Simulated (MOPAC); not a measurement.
**B2H4S2Cl2 (SMILES Cl[BH-]1[SH+][BH-](Cl)[SH+]1): PM6-DH2X**

What is the adiabatic ionisation energy of B2H4S2Cl2 at PM6-DH2X? 

The calculation is run with MOPAC 23.2.5.

8 further runs of the same task are left out: 1 that didn't finish, 7 set aside as unsound or not needed.

### 1 The system as given

B2H4S2Cl2 has 10 atoms, charge 0, and is taken as a singlet. As SMILES, `Cl[BH-]1[SH+][BH-](Cl)[SH+]1`. All atoms were displaced at random from a relaxed shape. The run starts from this shape.

Bond lengths: Cl1–B2 1.776 Å, B2–S3 1.981 Å, S3–B4 1.975 Å, B4–Cl5 1.813 Å, B2–S6 1.953 Å, B4–S6 1.999 Å, B2–H7 1.206 Å, S3–H8 1.342 Å, B4–H9 1.180 Å, S6–H10 1.325 Å. Some angles: Cl1–B2–S3 114.6°, Cl1–B2–S6 114.8°, S3–B2–S6 95.4°, B2–S3–B4 81.1°, S3–B4–Cl5 113.4°, S3–B4–S6 94.2°, Cl5–B4–S6 114.3°, B2–S6–B4 81.2°, Cl1–B2–H7 116.1°, S3–B2–H7 105.7°.

### 2 A geometry optimisation at PM6-DH2X

calc.mop

```
DISP PRECISE CYCLES=300 SINGLET CHARGE=0 EF GRADIENTS GNORM=0.05 PM6-DH2X AUX(PRECISION=9) THREADS=1
optimise of B2Cl2H4S2

Cl    -2.210702     1.510346     1.006682
B     -0.716067     0.555029     0.910006
S     -0.927946    -1.224039     0.064580
B      0.842056    -0.745738    -0.669389
Cl     1.055140    -1.221482    -2.406112
S      0.596089     1.216390    -0.376640
H     -0.147251     0.353814     1.954245
H     -1.659144    -0.798484    -0.976581
H      1.653541    -1.137478     0.092392
H      1.644097     1.440730     0.401932
```

Launch:

```bash
mopac calc.mop
```

calc.out:

```text
MOPAC v23.2.5
PM6-DH2X CALCULATION RESULTS

 *  PM6-DH2X   - CORRECT DISPERSION, HALOGEN AND HYDROGEN BOND TERMS USING PM6-DH2X
 *  SINGLET    - SPIN STATE DEFINED AS A SINGLET
 *
 *
 *
 *                 CHARGE ON SYSTEM = 0
 *
 *
 *
 *  PRECISE    - TIGHTER CRITERIA TO BE USED
 *  EF         - USE EF ROUTINE FOR MINIMUM SEARCH
 *  THREADS=1  - MULTI-THREADING NOT USED
 *  CYCLES=    - DO A MAXIMUM OF 300 STEPS
 *  GNORM      - EXIT WHEN GRADIENT NORM DROPS BELOW 0.050
 *  AUX        - OUTPUT AUXILIARY INFORMATION
 *  GRADIENTS  - ALL GRADIENTS TO BE PRINTED
 *  DISP       - PRINT DISPERSION AND HYDROGEN BOND ENERGIES
DISP PRECISE CYCLES=300 SINGLET CHARGE=0 EF GRADIENTS GNORM=0.05 PM6-DH2X AUX(PRECISION=9) THREADS=1
 optimise of B2Cl2H4S2

   ATOM   CHEMICAL          X               Y               Z
  NUMBER   SYMBOL      (ANGSTROMS)     (ANGSTROMS)     (ANGSTROMS)

     1      Cl         -2.21070200  *   1.51034600  *   1.00668200  *
     2       B         -0.71606700  *   0.55502900  *   0.91000600  *
     3       S         -0.92794600  *  -1.22403900  *   0.06458000  *
     4       B          0.84205600  *  -0.74573800  *  -0.66938900  *
     5      Cl          1.05514000  *  -1.22148200  *  -2.40611200  *
     6       S          0.59608900  *   1.21639000  *  -0.37664000  *
     7       H         -0.14725100  *   0.35381400  *   1.95424500  *
     8       H         -1.65914400  *  -0.79848400  *  -0.97658100  *
     9       H          1.65354100  *  -1.13747800  *   0.09239200  *
    10       H          1.64409700  *   1.44073000  *   0.40193200  *

          CARTESIAN COORDINATES

    NO.       ATOM           X           Y           Z

     1        Cl         -2.2107      1.5103      1.0067
     2         B         -0.7161      0.5550      0.9100
     3         S         -0.9279     -1.2240      0.0646
     4         B          0.8421     -0.7457     -0.6694
     5        Cl          1.0551     -1.2215     -2.4061
     6         S          0.5961      1.2164     -0.3766
     7         H         -0.1473      0.3538      1.9542
     8         H         -1.6591     -0.7985     -0.9766
     9         H          1.6535     -1.1375      0.0924
    10         H          1.6441      1.4407      0.4019

           Empirical Formula: H4 Cl2 B2 S2  =    10 atoms

      MOLECULAR POINT GROUP   :   Cs

 SINGLET STATE CALCULATION

      RHF CALCULATION, NO. OF DOUBLY OCCUPIED LEVELS = 18

          Geometry optimization using EF

          DIAGONAL MATRIX USED AS START HESSIAN

 CYCLE:     1 TIME:   0.012 TIME LEFT:  2.00D  GRAD.:    73.884 HEAT: -106.2185
 CYCLE:     2 TIME:   0.004 TIME LEFT:  2.00D  GRAD.:    72.187 HEAT: -108.6003
 CYCLE:     3 TIME:   0.012 TIME LEFT:  2.00D  GRAD.:    37.654 HEAT: -110.6251
 CYCLE:     4 TIME:   0.012 TIME LEFT:  2.00D  GRAD.:    21.514 HEAT: -111.2791
 CYCLE:     5 TIME:   0.004 TIME LEFT:  2.00D  GRAD.:    12.636 HEAT: -111.5882
 CYCLE:     6 TIME:   0.012 TIME LEFT:  2.00D  GRAD.:    13.919 HEAT: -111.7021
 CYCLE:     7 TIME:   0.004 TIME LEFT:  2.00D  GRAD.:    12.816 HEAT: -111.8660
 CYCLE:     8 TIME:   0.008 TIME LEFT:  2.00D  GRAD.:    15.895 HEAT: -112.0118
 CYCLE:     9 TIME:   0.004 TIME LEFT:  2.00D  GRAD.:    11.635 HEAT: -112.1373
 CYCLE:    10 TIME:   0.008 TIME LEFT:  2.00D  GRAD.:     6.511 HEAT: -112.2756
 CYCLE:    11 TIME:   0.004 TIME LEFT:  2.00D  GRAD.:     5.670 HEAT: -112.3671
 CYCLE:    12 TIME:   0.008 TIME LEFT:  2.00D  GRAD.:     4.733 HEAT: -112.4165
 CYCLE:    13 TIME:   0.004 TIME LEFT:  2.00D  GRAD.:     3.575 HEAT: -112.4437
 CYCLE:    14 TIME:   0.004 TIME LEFT:  2.00D  GRAD.:     4.125 HEAT: -112.4914
 CYCLE:    15 TIME:   0.008 TIME LEFT:  2.00D  GRAD.:     4.029 HEAT: -112.5254
 CYCLE:    16 TIME:   0.004 TIME LEFT:  2.00D  GRAD.:     3.065 HEAT: -112.5491
 CYCLE:    17 TIME:   0.008 TIME LEFT:  2.00D  GRAD.:     2.986 HEAT: -112.5697
 CYCLE:    18 TIME:   0.004 TIME LEFT:  2.00D  GRAD.:     3.901 HEAT: -112.5948
 CYCLE:    19 TIME:   0.008 TIME LEFT:  2.00D  GRAD.:     4.769 HEAT: -112.6294
 CYCLE:    20 TIME:   0.004 TIME LEFT:  2.00D  GRAD.:     5.173 HEAT: -112.6823
 CYCLE:    21 TIME:   0.008 TIME LEFT:  2.00D  GRAD.:     4.428 HEAT: -112.7191
 CYCLE:    22 TIME:   0.004 TIME LEFT:  2.00D  GRAD.:     5.094 HEAT: -112.7897
 CYCLE:    23 TIME:   0.004 TIME LEFT:  2.00D  GRAD.:     3.834 HEAT: -112.8105
 CYCLE:    24 TIME:   0.008 TIME LEFT:  2.00D  GRAD.:     6.962 HEAT: -112.8583
 CYCLE:    25 TIME:   0.004 TIME LEFT:  2.00D  GRAD.:     3.990 HEAT: -112.8832
 CYCLE:    26 TIME:   0.008 TIME LEFT:  2.00D  GRAD.:     2.419 HEAT: -112.9056
 CYCLE:    27 TIME:   0.004 TIME LEFT:  2.00D  GRAD.:     3.525 HEAT: -112.9596
 CYCLE:    28 TIME:   0.004 TIME LEFT:  2.00D  GRAD.:     4.918 HEAT: -113.0158
 CYCLE:    29 TIME:   0.008 TIME LEFT:  2.00D  GRAD.:     3.748 HEAT: -113.0424
 CYCLE:    30 TIME:   0.004 TIME LEFT:  2.00D  GRAD.:     2.675 HEAT: -113.0576
 CYCLE:    31 TIME:   0.008 TIME LEFT:  2.00D  GRAD.:     1.722 HEAT: -113.0684
 CYCLE:    32 TIME:   0.004 TIME LEFT:  2.00D  GRAD.:     1.230 HEAT: -113.0741
 CYCLE:    33 TIME:   0.004 TIME LEFT:  2.00D  GRAD.:     1.194 HEAT: -113.0763
 CYCLE:    34 TIME:   0.008 TIME LEFT:  2.00D  GRAD.:     0.654 HEAT: -113.0778
 CYCLE:    35 TIME:   0.004 TIME LEFT:  2.00D  GRAD.:     0.572 HEAT: -113.0790
 CYCLE:    36 TIME:   0.008 TIME LEFT:  2.00D  GRAD.:     0.560 HEAT: -113.0800
 CYCLE:    37 TIME:   0.004 TIME LEFT:  2.00D  GRAD.:     0.430 HEAT: -113.0805
 CYCLE:    38 TIME:   0.004 TIME LEFT:  2.00D  GRAD.:     0.219 HEAT: -113.0809
 CYCLE:    39 TIME:   0.008 TIME LEFT:  2.00D  GRAD.:     0.167 HEAT: -113.0809
 CYCLE:    40 TIME:   0.004 TIME LEFT:  2.00D  GRAD.:     0.228 HEAT: -113.0810
 CYCLE:    41 TIME:   0.004 TIME LEFT:  2.00D  GRAD.:     0.151 HEAT: -113.0811
 CYCLE:    42 TIME:   0.008 TIME LEFT:  2.00D  GRAD.:     0.106 HEAT: -113.0811
 CYCLE:    43 TIME:   0.004 TIME LEFT:  2.00D  GRAD.:     0.098 HEAT: -113.0812
 CYCLE:    44 TIME:   0.004 TIME LEFT:  2.00D  GRAD.:     0.085 HEAT: -113.0812
 CYCLE:    45 TIME:   0.004 TIME LEFT:  2.00D  GRAD.:     0.075 HEAT: -113.0812
 CYCLE:    46 TIME:   0.008 TIME LEFT:  2.00D  GRAD.:     0.067 HEAT: -113.0812
 CYCLE:    47 TIME:   0.004 TIME LEFT:  2.00D  GRAD.:     0.049 HEAT: -113.0812

     GRADIENT =  0.04851 IS LESS THAN CUTOFF =  0.05000

 -------------------------------------------------------------------------------
 DISP PRECISE CYCLES=300 SINGLET CHARGE=0 EF GRADIENTS GNORM=0.05 PM6-DH2X AUX(PRECISION=9) THREADS=1
 optimise of B2Cl2H4S2

     GEOMETRY OPTIMISED USING EIGENVECTOR FOLLOWING (EF).
     SCF FIELD WAS ACHIEVED

                              PM6-DH2X CALCULATION

          FINAL HEAT OF FORMATION =       -113.08125 KCAL/MOL =    -473.13194 KJ/MOL

          TOTAL ENERGY            =     -23689.99689 KCAL/MOL = ELECTRONIC ENERGY + CORE-CORE REPULSION
          ENERGY OF ATOMS         =      23578.15195 KCAL/MOL
                              SUM =       -111.84494 KCAL/MOL
          DISPERSION ENERGY       =         -1.23630 KCAL/MOL
                              SUM =       -113.08125 KCAL/MOL = FINAL HEAT OF FORMATION

          TOTAL ENERGY            =      -1027.29549 EV
          ELECTRONIC ENERGY       =      -3556.07846 EV
          CORE-CORE REPULSION     =       2528.78297 EV
          COSMO AREA              =        156.32 SQUARE ANGSTROMS
          COSMO VOLUME            =        157.63 CUBIC ANGSTROMS

          GRADIENT NORM           =          0.04851          =       0.01534 PER ATOM
          IONIZATION POTENTIAL    =          9.729449 EV
          HOMO LUMO ENERGIES (EV) =         -9.729 -1.583
          NO. OF FILLED LEVELS    =         18
          MOLECULAR WEIGHT        =        160.6776         POINT GROUP:  Cs

          MOLECULAR DIMENSIONS (Angstroms)

            Atom       Atom       Distance
            H     9   Cl     1     4.97570
            H     8    H    10     4.30402
            H     7   Cl     5     3.72217

          SCF CALCULATIONS        =         51

          WALL-CLOCK TIME         =      0.281 SECONDS
          COMPUTATION TIME        =      0.280 SECONDS

       FINAL  POINT  AND  DERIVATIVES

   PARAMETER     ATOM    TYPE            VALUE        GRADIENT
      1          1 Cl    CARTESIAN X    -2.221740     -0.015567  KCAL/ANGSTROM
      2          1 Cl    CARTESIAN Y     1.470347      0.002267  KCAL/ANGSTROM
      3          1 Cl    CARTESIAN Z     0.595346     -0.005109  KCAL/ANGSTROM
      4          2  B    CARTESIAN X    -0.711633      0.004663  KCAL/ANGSTROM
      5          2  B    CARTESIAN Y     0.559970     -0.000733  KCAL/ANGSTROM
      6          2  B    CARTESIAN Z     0.961405     -0.010202  KCAL/ANGSTROM
      7          3  S    CARTESIAN X    -0.722886     -0.001855  KCAL/ANGSTROM
      8          3  S    CARTESIAN Y    -1.203634     -0.004625  KCAL/ANGSTROM
      9          3  S    CARTESIAN Z     0.252907      0.007541  KCAL/ANGSTROM
     10          4  B    CARTESIAN X     0.870731     -0.012470  KCAL/ANGSTROM
     11          4  B    CARTESIAN Y    -0.756070     -0.002485  KCAL/ANGSTROM
     12          4  B    CARTESIAN Z    -0.681141      0.005292  KCAL/ANGSTROM
     13          5 Cl    CARTESIAN X     0.723545     -0.003483  KCAL/ANGSTROM
     14          5 Cl    CARTESIAN Y    -0.978680      0.005489  KCAL/ANGSTROM
     15          5 Cl    CARTESIAN Z    -2.462156     -0.008056  KCAL/ANGSTROM
     16          6  S    CARTESIAN X     0.735099     -0.004896  KCAL/ANGSTROM
     17          6  S    CARTESIAN Y     1.081135     -0.000282  KCAL/ANGSTROM
     18          6  S    CARTESIAN Z    -0.173107     -0.015752  KCAL/ANGSTROM
     19          7  H    CARTESIAN X    -0.424351      0.014674  KCAL/ANGSTROM
     20          7  H    CARTESIAN Y     0.559870      0.000141  KCAL/ANGSTROM
     21          7  H    CARTESIAN Z     2.127977      0.010256  KCAL/ANGSTROM
     22          8  H    CARTESIAN X    -1.695687     -0.004164  KCAL/ANGSTROM
     23          8  H    CARTESIAN Y    -1.205421      0.000444  KCAL/ANGSTROM
     24          8  H    CARTESIAN Z    -0.682875     -0.007533  KCAL/ANGSTROM
     25          9  H    CARTESIAN X     1.825019      0.013130  KCAL/ANGSTROM
     26          9  H    CARTESIAN Y    -1.311220     -0.011526  KCAL/ANGSTROM
     27          9  H    CARTESIAN Z    -0.207263      0.004757  KCAL/ANGSTROM
     28         10  H    CARTESIAN X     1.769418      0.009962  KCAL/ANGSTROM
     29         10  H    CARTESIAN Y     1.277966      0.011301  KCAL/ANGSTROM
     30         10  H    CARTESIAN Z     0.666214      0.018797  KCAL/ANGSTROM

   ATOM   CHEMICAL          X               Y               Z
  NUMBER   SYMBOL      (ANGSTROMS)     (ANGSTROMS)     (ANGSTROMS)

     1      Cl         -2.22174045  *   1.47034656  *   0.59534615  *
     2       B         -0.71163348  *   0.55996962  *   0.96140469  *
     3       S         -0.72288603  *  -1.20363388  *   0.25290730  *
     4       B          0.87073102  *  -0.75607046  *  -0.68114142  *
     5      Cl          0.72354464  *  -0.97868044  *  -2.46215626  *
     6       S          0.73509916  *   1.08113480  *  -0.17310685  *
     7       H         -0.42435099  *   0.55986984  *   2.12797742  *
     8       H         -1.69568651  *  -1.20542117  *  -0.68287526  *
     9       H          1.82501941  *  -1.31122043  *  -0.20726253  *
    10       H          1.76941761  *   1.27796579  *   0.66621353  *

                             CARTESIAN COORDINATES

   1   Cl       -2.221740446     1.470346564     0.595346150
   2    B       -0.711633478     0.559969622     0.961404694
   3    S       -0.722886031    -1.203633876     0.252907303
   4    B        0.870731017    -0.756070458    -0.681141418
   5   Cl        0.723544642    -0.978680439    -2.462156264
   6    S        0.735099157     1.081134803    -0.173106847
   7    H       -0.424350993     0.559869845     2.127977416
   8    H       -1.695686508    -1.205421165    -0.682875259
   9    H        1.825019414    -1.311220429    -0.207262526
  10    H        1.769417608     1.277965789     0.666213527

           Empirical Formula: H4 Cl2 B2 S2  =    10 atoms

      MOLECULAR POINT GROUP   :   Cs

                  EIGENVALUES
 -31.80925 -29.20881 -26.09874 -26.02952 -18.76239 -18.07382 -15.77241 -15.27010
 -13.76516 -13.39348 -12.78218 -12.57281 -12.00212 -11.49314 -10.68788 -10.61364
 -10.27775  -9.72945  -1.58274  -1.04284  -0.49236  -0.22499  -0.11422  -0.02553
   0.44669   0.64406   1.17703   1.22605   1.29832   1.32744   1.43476   1.63024
   1.65205   1.80888   2.59854   2.75041   4.32222   4.35889  89.41713  89.48807
  89.52848  89.55752  89.59087  89.72927  89.91577  89.92963  89.99932  90.02130

              NET ATOMIC CHARGES AND DIPOLE CONTRIBUTIONS

  ATOM NO.   TYPE          CHARGE      No. of ELECS.   s-Pop       p-Pop       d-Pop
    1         Cl          -0.193029        7.1930     1.99228     5.19748     0.00326
    2          B          -0.171560        3.1716     1.07246     2.09910
    3          S           0.070192        5.9298     1.85108     3.93113     0.14760
    4          B          -0.171521        3.1715     1.07246     2.09906
    5         Cl          -0.193055        7.1931     1.99228     5.19751     0.00326
    6          S           0.043984        5.9560     1.85621     3.95091     0.14889
    7          H           0.117977        0.8820     0.88202
    8          H           0.197000        0.8030     0.80300
    9          H           0.117992        0.8820     0.88201
   10          H           0.182019        0.8180     0.81798
 DIPOLE           X         Y         Z       TOTAL
 POINT-CHG.     1.906    -0.921     2.573     3.332
 HYBRID        -0.551     0.386    -0.840     1.076
 SUM            1.355    -0.535     1.734     2.264

          ATOMIC ORBITAL ELECTRON POPULATIONS

     Atom    s        px        py        pz      x^2-y^2     xz        z^2       yz        xy
    1 Cl   1.99228   1.46874   1.77843   1.95031   0.00092   0.00073   0.00041   0.00029   0.00091
    2  B   1.07246   0.65020   0.58740   0.86151
    3  S   1.85108   1.15311   1.48547   1.29255   0.04426   0.07282   0.00900   0.01360   0.00792
    4  B   1.07246   0.77277   0.62984   0.69645
    5 Cl   1.99228   1.96244   1.94001   1.29506   0.00014   0.00099   0.00125   0.00085   0.00003
    6  S   1.85621   1.13643   1.47082   1.34367   0.04315   0.07211   0.00813   0.01134   0.01416
    7  H   0.88202
    8  H   0.80300
    9  H   0.88201
   10  H   0.81798

 *                    *
 * JOB ENDED NORMALLY *
 *                    *

 TOTAL JOB TIME:             0.28 SECONDS

 == MOPAC DONE ==
```

It took 0.3 s on 1 thread of Intel Xeon 6975P-C (Granite Rapids), shared host.

The path in brief:

```tsv
step	energy from the first frame kept (eV)	largest force (eV/Å)
0	0.0000	1.9101
2	-0.1911	0.8057
4	-0.2329	0.2774
6	-0.2449	0.2752
8	-0.2567	0.2635
10	-0.2666	0.1327
12	-0.2700	0.0707
14	-0.2735	0.0841
16	-0.2754	0.0617
18	-0.2780	0.0897
20	-0.2819	0.0960
22	-0.2859	0.0805
24	-0.2890	0.0936
26	-0.2923	0.0711
28	-0.2959	0.0729
30	-0.2970	0.0391
32	-0.2974	0.0258
34	-0.2975	0.0119
36	-0.2976	0.0082
38	-0.2976	0.0040
40	-0.2976	0.0027
42	-0.2976	0.0021
44	-0.2976	0.0016
46	-0.2976	0.0010
```

After the run. Bond lengths: Cl1–B2 1.801 Å, B2–S3 1.901 Å, S3–B4 1.901 Å, B4–Cl5 1.801 Å, B2–S6 1.911 Å, B4–S6 1.911 Å, B2–H7 1.201 Å, S3–H8 1.350 Å, B4–H9 1.201 Å, S6–H10 1.346 Å. Some angles: Cl1–B2–S3 112.9°, Cl1–B2–S6 112.1°, S3–B2–S6 92.1°, B2–S3–B4 87.7°, S3–B4–Cl5 112.9°, S3–B4–S6 92.1°, Cl5–B4–S6 112.1°, B2–S6–B4 87.1°, Cl1–B2–H7 113.4°, S3–B2–H7 111.3°.

### 3 The doublet cation: a geometry optimisation at PM6-DH2X

mol.mop

```
CYCLES=300 UHF GNORM=0.05 CHARGE=1 DISP PM6-DH2X AUX(PRECISION=6) THREADS=1
job B2Cl2H4S2

Cl    -2.221740 +1     1.470347 +1     0.595346 +1
B     -0.711633 +1     0.559970 +1     0.961405 +1
S     -0.722886 +1    -1.203634 +1     0.252907 +1
B      0.870731 +1    -0.756070 +1    -0.681141 +1
Cl     0.723545 +1    -0.978680 +1    -2.462156 +1
S      0.735099 +1     1.081135 +1    -0.173107 +1
H     -0.424351 +1     0.559870 +1     2.127977 +1
H     -1.695687 +1    -1.205421 +1    -0.682875 +1
H      1.825019 +1    -1.311220 +1    -0.207263 +1
H      1.769418 +1     1.277966 +1     0.666214 +1
```

Launch:

```bash
mopac mol.mop
```

mol.out, cut to the lines that bear on the results:

```text
MOPAC v23.2.5
PM6-DH2X CALCULATION RESULTS
[...]
 *  GNORM      - EXIT WHEN GRADIENT NORM DROPS BELOW 0.050
[...]
           Empirical Formula: H4 Cl2 B2 S2  =    10 atoms
      MOLECULAR POINT GROUP   :   Cs
[...]
 CYCLE:     1 TIME:   0.027 TIME LEFT:  2.00D  GRAD.:    56.120 HEAT:  104.9397
[...]
 CYCLE:    42 TIME:   0.008 TIME LEFT:  2.00D  GRAD.:     0.038 HEAT:  100.7243
[...]
     SCF FIELD WAS ACHIEVED
[...]
                              SUM =        100.72425 KCAL/MOL = FINAL HEAT OF FORMATION
          TOTAL ENERGY            =      -1018.02598 EV
          ELECTRONIC ENERGY       =      -3544.54872 EV
          CORE-CORE REPULSION     =       2526.52273 EV
          COSMO AREA              =        156.15 SQUARE ANGSTROMS
          COSMO VOLUME            =        156.59 CUBIC ANGSTROMS
          GRADIENT NORM           =          0.03834          =       0.01212 PER ATOM
          IONIZATION POTENTIAL    =         14.711898 EV
          ALPHA SOMO LUMO (EV)    =        -14.767 -6.503
          BETA  SOMO LUMO (EV)    =        -14.712 -8.730
          NO. OF ALPHA ELECTRONS  =         18
          NO. OF BETA  ELECTRONS  =         17
          MOLECULAR WEIGHT        =        160.6776         POINT GROUP:  Cs
[...]
              NET ATOMIC CHARGES AND DIPOLE CONTRIBUTIONS
  ATOM NO.   TYPE          CHARGE      No. of ELECS.   s-Pop       p-Pop       d-Pop
    1         Cl          -0.017366        7.0174     1.99276     5.02092     0.00369
    2          B          -0.147951        3.1480     1.09138     2.05657
    3          S           0.310525        5.6895     1.83357     3.67991     0.17600
    4          B          -0.147965        3.1480     1.09138     2.05659
    5         Cl          -0.017344        7.0173     1.99276     5.02090     0.00369
    6          S           0.317089        5.6829     1.84738     3.65943     0.17610
    7          H           0.147384        0.8526     0.85262
    8          H           0.206912        0.7931     0.79309
    9          H           0.147380        0.8526     0.85262
   10          H           0.201336        0.7987     0.79866
 DIPOLE           X         Y         Z       TOTAL
 POINT-CHG.     2.753    -0.853     3.334     4.407
 HYBRID        -0.612     0.197    -0.747     0.985
 SUM            2.141    -0.656     2.587     3.421
[...]
                    (S**2)  =    0.769828
[...]
 * JOB ENDED NORMALLY *
[...]
```

It took 0.3 s on 1 thread of Intel Xeon 6975P-C (Granite Rapids), shared host.

Step by step:

```tsv
step	energy from the first frame kept (eV)	largest force (eV/Å)
0	0.0000	1.1317
2	-0.1200	0.8622
4	-0.1508	0.6748
6	-0.1667	0.2725
8	-0.1756	0.1805
10	-0.1790	0.0854
12	-0.1806	0.0978
14	-0.1816	0.0339
16	-0.1821	0.0323
18	-0.1823	0.0156
20	-0.1824	0.0109
22	-0.1824	0.0090
24	-0.1825	0.0107
26	-0.1826	0.0192
28	-0.1826	0.0090
30	-0.1827	0.0093
32	-0.1827	0.0134
34	-0.1828	0.0070
36	-0.1828	0.0046
38	-0.1828	0.0019
40	-0.1828	0.0010
41	-0.1828	0.0009
```

After the run. Bond lengths: Cl1–B2 1.750 Å, B2–S3 1.907 Å, S3–B4 1.907 Å, B4–Cl5 1.750 Å, B2–S6 1.934 Å, B4–S6 1.934 Å, B2–H7 1.208 Å, S3–H8 1.351 Å, B4–H9 1.208 Å, S6–H10 1.349 Å. Some angles: Cl1–B2–S3 112.9°, Cl1–B2–S6 117.2°, S3–B2–S6 84.3°, B2–S3–B4 96.5°, S3–B4–Cl5 112.9°, S3–B4–S6 84.3°, Cl5–B4–S6 117.2°, B2–S6–B4 94.7°, Cl1–B2–H7 117.0°, S3–B2–H7 112.5°.

### 4 Results

Level: PM6-DH2X.

| quantity | value |
| --- | --- |
| run 1, PM6-DH2X: total energy at the end | -37.75241 Eh |
| run 1, PM6-DH2X: dipole moment | 2.26 D |
| run 1, PM6-DH2X: HOMO energy | -9.73 eV |
| run 1, PM6-DH2X: LUMO energy | -1.58 eV |
| run 1, PM6-DH2X: HOMO–LUMO gap | 8.15 eV |
| run 1, PM6-DH2X: dispersion energy | -5.17 kJ/mol |
| run 1, PM6-DH2X: heat of formation | -113.1 kcal/mol |
| doublet cation: total energy at the end | -37.41176 Eh |
| doublet cation: HOMO energy (over α and β) | -14.71 eV |
| doublet cation: LUMO energy (over α and β) | -8.73 eV |
| doublet cation: dispersion energy | -4.98 kJ/mol |
| doublet cation: heat of formation | 100.7 kcal/mol |
| doublet cation: ⟨S²⟩ | 0.770 |
| adiabatic ionisation energy (to the doublet cation, no zero-point term) | 9.271 eV |

The adiabatic ionisation energy (to the doublet cation, no zero-point term) is 9.27 eV (214 kcal/mol). The optimisation (run 1, PM6-DH2X) took 46 steps and changed the energy by -0.298 eV. The optimisation (doublet cation) took 41 steps and changed the energy by -0.183 eV.
